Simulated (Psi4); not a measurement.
# SiHCl2OF (SMILES O[Si](F)(Cl)Cl): CAM-B3LYP/def2-SVP, part 2 of 2

Psi4 1.11. Earlier steps stand in the parts before.

### 3 The triplet: a single-point energy at UCAM-B3LYP/def2-SVP

File job.py:

```python
import psi4

psi4.set_memory('2200 MB')
psi4.set_num_threads(1)
psi4.core.set_output_file('psi4.out', False)

molecule = psi4.geometry("""
0 3
O     -0.507700     0.453700     1.122500
Si     0.219500     0.013400    -0.247400
F      1.583200    -0.726700     0.044400
Cl    -0.921300    -1.272900    -1.319600
Cl     0.618000     1.683900    -1.294500
H     -0.949600    -0.215500     1.648500
symmetry c1
no_reorient
no_com
""")

options = {'basis': 'def2-SVP', 'reference': 'uks', 'puream': True, 'e_convergence': 1e-09, 'd_convergence': 1e-08, 'scf_type': 'pk', 'dft_radial_points': 99, 'dft_spherical_points': 590, 'maxiter': 100}
psi4.set_options(options)

energy_value, wavefunction = psi4.energy("CAM-B3LYP", return_wfn=True)
psi4.oeprop(wavefunction, "QUADRUPOLE", "DIPOLE", "MULLIKEN_CHARGES")
print(f'total energy {energy_value:.8f} hartree = {energy_value * 27.211386:.5f} eV')
for k, v in sorted(psi4.core.scalar_variables().items()):
    print(f'{k:45s} {v:18.10f}')
```

The run is started by

```sh
$ python job.py
```

psi4.out:

```text
=> Loading Basis Set <=

    Name: DEF2-SVP
    Role: ORBITAL
    Keyword: BASIS

         ---------------------------------------------------------
                                   SCF
                              UKS Reference
                        1 Threads,   2098 MiB Core
         ---------------------------------------------------------

  ==> Geometry <==

    Molecular point group: c1
    Full point group: C1

    Geometry (in Angstrom), charge = 0, multiplicity = 3:

       Center              X                  Y                   Z               Mass
    ------------   -----------------  -----------------  -----------------  -----------------
         O           -0.507700000000     0.453700000000     1.122500000000    15.994914619570
         SI           0.219500000000     0.013400000000    -0.247400000000    27.976926534650
         F            1.583200000000    -0.726700000000     0.044400000000    18.998403162730
         CL          -0.921300000000    -1.272900000000    -1.319600000000    34.968852682000
         CL           0.618000000000     1.683900000000    -1.294500000000    34.968852682000
         H           -0.949600000000    -0.215500000000     1.648500000000     1.007825032230

  Running in c1 symmetry.

  Rotational constants: A =      0.07923  B =      0.06327  C =      0.04936 [cm^-1]
  Rotational constants: A =   2375.22553  B =   1896.89898  C =   1479.76205 [MHz]
  Nuclear repulsion =  382.547113407934035

  Charge       = 0
  Multiplicity = 3
  Electrons    = 66
  Nalpha       = 34
  Nbeta        = 32

  ==> Algorithm <==

  SCF Algorithm Type is PK.
  DIIS enabled.
  MOM disabled.
  Fractional occupation disabled.
  Guess Type is SAD.
  Energy threshold   = 1.00e-09
  Density threshold  = 1.00e-08
  Integral threshold = 1.00e-12

  ==> Primary Basis <==

  Basis Set: DEF2-SVP
    Blend: DEF2-SVP
    Number of shells: 39
    Number of basis functions: 87
    Number of Cartesian functions: 92
    Spherical Harmonics?: true
    Max angular momentum: 2

  ==> DFT Potential <==

   => LibXC <=

    Version 7.1.2

   => Composite Functional: CAM-B3LYP <=

    CAM-B3LYP Hyb-GGA Exchange-Correlation Functional

    Deriv               =              1
    GGA                 =           TRUE
    Meta                =          FALSE

    Exchange Hybrid     =           TRUE
    MP2 Hybrid          =          FALSE

   => Exchange Functionals <=

    0.3500         Becke 88 [omega = 0.3300]
    0.4600   Short-range recipe for B88 functional - erf [omega = 0.3300]

   => Exact (HF) Exchange <=

    0.4600            HF,LR [omega = 0.3300]
    0.1900               HF

   => Correlation Functionals <=

    0.1900   Vosko, Wilk & Nusair (VWN5)
    0.8100   Lee, Yang & Parr

   => LibXC Density Thresholds  <==

    XC_HYB_GGA_XC_CAM_B3LYP:  1.00E-14

   => Molecular Quadrature <=

    Radial Scheme          =       TREUTLER
    Pruning Scheme         =           NONE
    Nuclear Scheme         =       TREUTLER

    Blocking Scheme        =         OCTREE
    BS radius alpha        =              1
    Pruning alpha          =              1
    Radial Points          =             99
    Spherical Points       =            590
    Total Points           =         329826
    Total Blocks           =           2428
    Max Points             =            256
    Max Functions          =             83
    Weights Tolerance      =       1.00E-15

  ==> Integral Setup <==

  Using in-core PK algorithm.
   Calculation information:
      Number of atoms:                   6
      Number of AO shells:              39
      Number of primitives:             83
      Number of atomic orbitals:        92
      Number of basis functions:        87

      Integral cutoff                 1.00e-12
      Number of threads:                 1

  Performing in-core PK
  Using 21986118 doubles for integral storage.
  We computed 248133 shell quartets total.
  Whereas there are 304590 unique shell quartets.

  Computing range-separated integrals for PK
  We computed 248133 wK shell quartets total.
  Whereas there are 304590 wK unique shell quartets.

  ==> DiskJK: Disk-Based J/K Matrices <==

    J tasked:                  Yes
    K tasked:                  Yes
    wK tasked:                 Yes
    Omega:               3.300E-01
    Memory [MiB]:              978
    Schwarz Cutoff:          1E-12

  Cached 100.0% of DFT collocation blocks in 0.581 [GiB].

  Minimum eigenvalue in the overlap matrix is 1.8401772627E-02.
  Reciprocal condition number of the overlap matrix is 4.6218088724E-03.
    Using symmetric orthogonalization.

  ==> Pre-Iterations <==

  SCF Guess: Superposition of Atomic Densities via on-the-fly atomic UHF (no occupation information).

   -------------------------
    Irrep   Nso     Nmo
   -------------------------
     A         87      87
   -------------------------
    Total      87      87
   -------------------------

  ==> Iterations <==

                        Total Energy        Delta E     RMS |[F,P]|

   @UKS iter SAD: -1384.95535750077488   -1.38496e+03   0.00000e+00
   @UKS iter   1: -1384.68769986946995    2.67658e-01   8.73107e-03 ADIIS/DIIS
   @UKS iter   2: -1384.00614003850205    6.81560e-01   1.62281e-02 ADIIS/DIIS
   @UKS iter   3: -1384.88214714223750   -8.76007e-01   2.82369e-03 ADIIS/DIIS
   @UKS iter   4: -1384.91411152460319   -3.19644e-02   9.70287e-04 ADIIS/DIIS
   @UKS iter   5: -1384.91887325593234   -4.76173e-03   4.14560e-04 ADIIS/DIIS
   @UKS iter   6: -1384.92024485728120   -1.37160e-03   1.80041e-04 ADIIS/DIIS
   @UKS iter   7: -1384.92130556736720   -1.06071e-03   1.11931e-04 ADIIS/DIIS
   @UKS iter   8: -1384.92195032526024   -6.44758e-04   6.44012e-05 DIIS
   @UKS iter   9: -1384.92206604688795   -1.15722e-04   3.57603e-05 DIIS
   @UKS iter  10: -1384.92213125032595   -6.52034e-05   2.60844e-05 DIIS
   @UKS iter  11: -1384.92217003226551   -3.87819e-05   1.62540e-05 DIIS
   @UKS iter  12: -1384.92218890081017   -1.88685e-05   1.18231e-05 DIIS
   @UKS iter  13: -1384.92219736891911   -8.46811e-06   8.68973e-06 DIIS
   @UKS iter  14: -1384.92220144245880   -4.07354e-06   6.15954e-06 DIIS
   @UKS iter  15: -1384.92220371884468   -2.27639e-06   4.24026e-06 DIIS
   @UKS iter  16: -1384.92220540779317   -1.68895e-06   2.15802e-06 DIIS
   @UKS iter  17: -1384.92220609370497   -6.85912e-07   1.21617e-06 DIIS
   @UKS iter  18: -1384.92220621511092   -1.21406e-07   7.30525e-07 DIIS
   @UKS iter  19: -1384.92220627666029   -6.15494e-08   5.47067e-07 DIIS
   @UKS iter  20: -1384.92220629509825   -1.84380e-08   3.96960e-07 DIIS
   @UKS iter  21: -1384.92220632150975   -2.64115e-08   3.55296e-07 DIIS
   @UKS iter  22: -1384.92220633651664   -1.50069e-08   2.27608e-07 DIIS
   @UKS iter  23: -1384.92220634785849   -1.13419e-08   1.45092e-07 DIIS
   @UKS iter  24: -1384.92220635097988   -3.12139e-09   9.64373e-08 DIIS
   @UKS iter  25: -1384.92220635214608   -1.16620e-09   5.96731e-08 DIIS
   @UKS iter  26: -1384.92220635254989   -4.03816e-10   4.48891e-08 DIIS
   @UKS iter  27: -1384.92220635269109   -1.41199e-10   3.66102e-08 DIIS
   @UKS iter  28: -1384.92220635289823   -2.07137e-10   3.42589e-08 DIIS
   @UKS iter  29: -1384.92220635311878   -2.20552e-10   2.63800e-08 DIIS
   @UKS iter  30: -1384.92220635336184   -2.43062e-10   1.87630e-08 DIIS
   @UKS iter  31: -1384.92220635348735   -1.25510e-10   1.07204e-08 DIIS
   @UKS iter  32: -1384.92220635350350   -1.61435e-11   6.79176e-09 DIIS
  Energy and wave function converged.

  ==> Post-Iterations <==

   Electrons on quadrature grid:
      Nalpha   =   33.9999995066 ; deviation = -4.934e-07
      Nbeta    =   31.9999996821 ; deviation = -3.179e-07
      Ntotal   =   65.9999991887 ; deviation = -8.113e-07

   @Spin Contamination Metric:   5.833150119E-03
   @S^2 Expected:                2.000000000E+00
   @S^2 Observed:                2.005833150E+00
   @S   Expected:                1.000000000E+00
   @S   Observed:                1.000000000E+00

    Orbital Energies [Eh]
    ---------------------

    Alpha Occupied:

       1A   -101.621757     2A   -101.615671     3A    -66.230692
       4A    -24.742140     5A    -19.211775     6A     -9.580072
       7A     -9.573861     8A     -7.351335     9A     -7.344500
      10A     -7.342898    11A     -7.337838    12A     -7.336873
      13A     -7.331913    14A     -5.404368    15A     -3.767632
      16A     -3.764490    17A     -3.763453    18A     -1.244564
      19A     -1.085408    20A     -0.972935    21A     -0.954776
      22A     -0.654438    23A     -0.586329    24A     -0.549305
      25A     -0.539997    26A     -0.502239    27A     -0.484481
      28A     -0.476668    29A     -0.459522    30A     -0.448138
      31A     -0.439112    32A     -0.423457    33A     -0.404054
      34A     -0.084059

    Alpha Virtual:

      35A      0.087919    36A      0.130084    37A      0.150287
      38A      0.182707    39A      0.204367    40A      0.351895
      41A      0.446531    42A      0.451984    43A      0.477149
      44A      0.504339    45A      0.544537    46A      0.622008
      47A      0.633404    48A      0.698131    49A      0.705426
      50A      0.763493    51A      0.768648    52A      0.777537
      53A      0.780584    54A      0.788863    55A      0.809183
      56A      0.841634    57A      0.860627    58A      0.928468
      59A      0.968215    60A      0.982378    61A      1.010168
      62A      1.029184    63A      1.034029    64A      1.042775
      65A      1.115052    66A      1.142900    67A      1.225508
      68A      1.277689    69A      1.342432    70A      1.350503
      71A      1.432546    72A      1.476068    73A      1.500430
      74A      1.555590    75A      1.748761    76A      1.821298
      77A      2.288860    78A      2.769183    79A      2.933194
      80A      3.020973    81A      3.136398    82A      3.154811
      83A      3.238198    84A      3.251556    85A      3.278909
      86A      3.643592    87A      3.745871

    Beta Occupied:

       1A   -101.615956     2A   -101.610188     3A    -66.226559
       4A    -24.739891     5A    -19.208755     6A     -9.574083
       7A     -9.568187     8A     -7.337087     9A     -7.336695
      10A     -7.334051    11A     -7.331279    12A     -7.330841
      13A     -7.328312    14A     -5.398241    15A     -3.763701
      16A     -3.759663    17A     -3.757381    18A     -1.239331
      19A     -1.078568    20A     -0.936359    21A     -0.915256
      22A     -0.641943    23A     -0.576067    24A     -0.529731
      25A     -0.525898    26A     -0.493389    27A     -0.467928
      28A     -0.436864    29A     -0.434505    30A     -0.413206
      31A     -0.397034    32A     -0.391830

    Beta Virtual:

      33A     -0.245566    34A      0.080455    35A      0.131436
      36A      0.154041    37A      0.165921    38A      0.194621
      39A      0.213699    40A      0.370149    41A      0.459725
      42A      0.462219    43A      0.493915    44A      0.515876
      45A      0.563175    46A      0.632863    47A      0.647991
      48A      0.706344    49A      0.721439    50A      0.796309
      51A      0.814171    52A      0.815278    53A      0.816428
      54A      0.817528    55A      0.826689    56A      0.874584
      57A      0.881789    58A      0.941086    59A      0.988213
      60A      1.010224    61A      1.020154    62A      1.043455
      63A      1.050207    64A      1.060195    65A      1.126697
      66A      1.154726    67A      1.232911    68A      1.283164
      69A      1.348555    70A      1.362715    71A      1.447921
      72A      1.481409    73A      1.508434    74A      1.559742
      75A      1.752423    76A      1.825380    77A      2.293317
      78A      2.774215    79A      2.938562    80A      3.024048
      81A      3.138171    82A      3.156255    83A      3.241536
      84A      3.255419    85A      3.283255    86A      3.648022
      87A      3.748949

    Final Occupation by Irrep:
              A
    DOCC [    32 ]
    SOCC [     2 ]
    NA   [    34 ]
    NB   [    32 ]

  @UKS Final Energy: -1384.92220635350350

   => Energetics <=

    Nuclear Repulsion Energy =            382.5471134079340345
    One-Electron Energy =               -2677.5974674567050897
    Two-Electron Energy =                 983.9382661551807132
    DFT Exchange-Correlation Energy =     -73.8101184599131983
    Empirical Dispersion Energy =           0.0000000000000000
    VV10 Nonlocal Energy =                  0.0000000000000000
    Total Energy =                      -1384.9222063535034977

  UHF NO Occupations:
  HONO-2 :   32  A 1.9983713
  HONO-1 :   33  A 1.0000000
  HONO-0 :   34  A 1.0000000
  LUNO+0 :   35  A 0.0016287
  LUNO+1 :   36  A 0.0004635
  LUNO+2 :   37  A 0.0002225
  LUNO+3 :   38  A 0.0001913

Computation Completed

Properties will be evaluated at   0.000000,   0.000000,   0.000000 [a0]

Properties computed using the SCF density matrix

 Multipole Moments:

 ------------------------------------------------------------------------------------
     Multipole            Electronic (a.u.)      Nuclear  (a.u.)        Total (a.u.)
 ------------------------------------------------------------------------------------

 L = 1.  Multiply by 2.5417464519 to convert [e a0] to [Debye]
 Dipole X            :        -13.9914361           13.5200456           -0.4713906
 Dipole Y            :         -7.8024419            7.6503672           -0.1520747
 Dipole Z            :         69.6182591          -69.6840288           -0.0657697
 Magnitude           :                                                    0.4996613

 ------------------------------------------------------------------------------------

	total time  =         30 seconds =       0.50 minutes

Properties will be evaluated at   0.000000,   0.000000,   0.000000 [a0]
OEProp: No title given, name of density matrix used for the following properties is 'SCF alpha density'

 Multipole Moments:

 ------------------------------------------------------------------------------------
     Multipole            Electronic (a.u.)      Nuclear  (a.u.)        Total (a.u.)
 ------------------------------------------------------------------------------------

 L = 1.  Multiply by 2.5417464519 to convert [e a0] to [Debye]
 Dipole X            :        -13.9914361           13.5200456           -0.4713906
 Dipole Y            :         -7.8024419            7.6503672           -0.1520747
 Dipole Z            :         69.6182591          -69.6840288           -0.0657697
 Magnitude           :                                                    0.4996613

 L = 2.  Multiply by 1.3450342976 to convert [e a0^2] to [Debye ang]
 Quadrupole XX       :       -204.7341564          168.2658567          -36.4682997
 Quadrupole XY       :        -89.0237034           91.6899699            2.6662665
 Quadrupole XZ       :         -3.6026283            2.9122572           -0.6903711
 Quadrupole YY       :       -328.0248243          293.5309270          -34.4938973
 Quadrupole YZ       :         16.3347024          -18.2815392           -1.9468368
 Quadrupole ZZ       :       -290.0253584          256.2685544          -33.7568039
 Traceless XX        :         69.5272899          -71.0892560           -1.5619661
 Traceless YY        :        -53.7633779           54.1758143            0.4124364
 Traceless ZZ        :        -15.7639120           16.9134417            1.1495297

 ------------------------------------------------------------------------------------
  Mulliken Charges: (a.u.)
   Center  Symbol    Alpha    Beta     Spin     Total
       1     O     4.17351  4.15417  0.01933 -0.32768
       2    SI     7.12631  6.46092  0.66540  0.41277
       3     F     4.65645  4.63919  0.01726 -0.29564
       4    CL     8.79203  8.19703  0.59500  0.01093
       5    CL     8.78689  8.15229  0.63460  0.06082
       6     H     0.46481  0.39640  0.06841  0.13880

   Total alpha = 34.00000, Total beta = 32.00000, Total charge = -0.00000
```

Standard output:

```text
total energy -1384.92220635 hartree = -37685.65274 eV
CURRENT ENERGY                                  -1384.9222063535
CURRENT REFERENCE ENERGY                        -1384.9222063535
DD SOLVATION ENERGY                                 0.0000000000
DFT FUNCTIONAL TOTAL ENERGY                     -1384.9222063535
DFT TOTAL ENERGY                                -1384.9222063535
DFT VV10 ENERGY                                     0.0000000000
DFT XC ENERGY                                     -73.8101184599
GRID ELECTRONS ALPHA                               33.9999995066
GRID ELECTRONS BETA                                31.9999996821
GRID ELECTRONS TOTAL                               65.9999991887
NUCLEAR REPULSION ENERGY                          382.5471134079
ONE-ELECTRON ENERGY                             -2677.5974674567
PCM POLARIZATION ENERGY                             0.0000000000
PE ENERGY                                           0.0000000000
SCF ITERATION ENERGY                            -1384.9222063535
SCF ITERATIONS                                     32.0000000000
SCF TOTAL ENERGY                                -1384.9222063535
TWO-ELECTRON ENERGY                               983.9382661552
XC GRID RADIAL POINTS                              99.0000000000
XC GRID SPHERICAL POINTS                          590.0000000000
XC GRID TOTAL POINTS                           329826.0000000000
```

Wall time 31 s (1 thread of Intel Xeon 6975P-C (Granite Rapids), shared host); peak memory 0.98 GiB.

### 4 Results

The summary covers parts 1 to 2.

At CAM-B3LYP/def2-SVP:

| quantity | value |
| --- | --- |
| singlet: total energy | -1385.23959 Eh |
| singlet: dipole moment | 1.91 D |
| singlet: HOMO energy | -10.71 eV |
| singlet: LUMO energy | 1.69 eV |
| singlet: HOMO–LUMO gap | 12.40 eV |
| singlet: largest force on an atom | 0.974 eV/Å |
| triplet: total energy | -1384.92221 Eh |
| triplet: dipole moment | 1.27 D |
| triplet: HOMO energy (highest over α and β) | -2.29 eV |
| triplet: ⟨S²⟩ | 2.006 |
| vertical energy of the triplet above the singlet | 8.637 eV |

What this shows: At this shape the triplet lies 8.64 eV (833 kJ/mol) above the singlet. The largest force (singlet) is 0.97 eV/Å: the shape isn't a stationary point for this species at this level. With no_com the log's rotational constants are taken about the origin, not the centre of mass, so they aren't the molecule's.
